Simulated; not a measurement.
Write a Python script for the DFT code, driven from Python that makes energies of removing a hydrogen of CH5BO2Si, SMILES OC[SiH]1BO1. Use (for the species named): r2scan0, cc-pVDZ basis, multiplicity 1.

```xyz
10

O    -1.5905    0.8048   -0.9501
C    -1.1343   -0.3547   -0.4548
Si    0.7056   -0.2756   -0.3834
B     1.5812   -0.1191    1.4620
O     1.2006    1.0029    0.5781
H    -1.6093    1.5224   -0.2194
H    -1.5213   -0.5607    0.5597
H    -1.3803   -1.1636   -1.1392
H     1.5217   -0.1846   -1.5718
H     2.3099   -0.7230    2.1219
```

The script, `ch5bo2si_bde.py`:
```python
'''Cost of removing each kind of hydrogen from CH5BO2Si, fragments frozen.'''

import dft as az
from ase import Atoms


def total_energy(molecule, charge=0, unpaired=0):
    calc = molecule.calculation().basis(gaussian='cc-pVDZ').functional('r2scan0')
    if charge:
        calc = calc.charge(charge)
    if unpaired:
        calc = calc.spin('collinear', total=unpaired)
    return calc.run(threads=1, backend='cpu').report['free_energy_ev']

def without(molecule, index):
    rest = az.Crystal.molecule()
    for i, site in enumerate(molecule.cartesian_sites):
        if i != index:
            rest = rest.atom(site.symbol, site.position_ang)
    return rest


def main() -> None:
    atoms = Atoms(['O', 'C', 'Si', 'B', 'O', 'H', 'H', 'H', 'H', 'H'], positions=[
        (-1.5905, 0.8048, -0.9501),
        (-1.1343, -0.3547, -0.4548),
        (0.7056, -0.2756, -0.3834),
        (1.5812, -0.1191, 1.462),
        (1.2006, 1.0029, 0.5781),
        (-1.6093, 1.5224, -0.2194),
        (-1.5213, -0.5607, 0.5597),
        (-1.3803, -1.1636, -1.1392),
        (1.5217, -0.1846, -1.5718),
        (2.3099, -0.723, 2.1219),
    ])
    molecule = az.Crystal.molecule_from_ase(atoms)

    whole = total_energy(molecule, 0)
    hydrogen = total_energy(az.Crystal.molecule().atom('H', (0, 0, 0)), 0, 1)
    print(f'E(molecule) = {whole:.5f} eV, E(H) = {hydrogen:.5f} eV')
    for index in [5, 7, 8]:
        radical = total_energy(without(molecule, index), 0, 1)
        print(f'H{index}: homolysis {96.485332 * (radical + hydrogen - whole):.1f} kJ/mol')
        anion = total_energy(without(molecule, index), -1)
        print(f'H{index}: loss of a proton {96.485332 * (anion - whole):.1f} kJ/mol')


if __name__ == '__main__':
    main()
```

```console
$ python ch5bo2si_bde.py
E(molecule) = -13759.99514 eV, E(H) = -13.58463 eV
H5: homolysis 370.8 kJ/mol
H5: loss of a proton 1609.7 kJ/mol
H7: homolysis 415.4 kJ/mol
H7: loss of a proton 1718.1 kJ/mol
H8: homolysis 352.4 kJ/mol
H8: loss of a proton 1623.6 kJ/mol
```

Notes:
- Total energies depend on the basis set; only differences at equal settings carry meaning.
- The geometry is a force-field or estimated start, not a minimum of this method, and the basis set is short of its limit. All parts are taken at fixed geometry, without zero-point energy.
- Anions want diffuse functions, which this basis lacks.
- It ran for 70 s on 1 thread of Arm Neoverse V2 (shared host), peak memory 0.37 GiB.
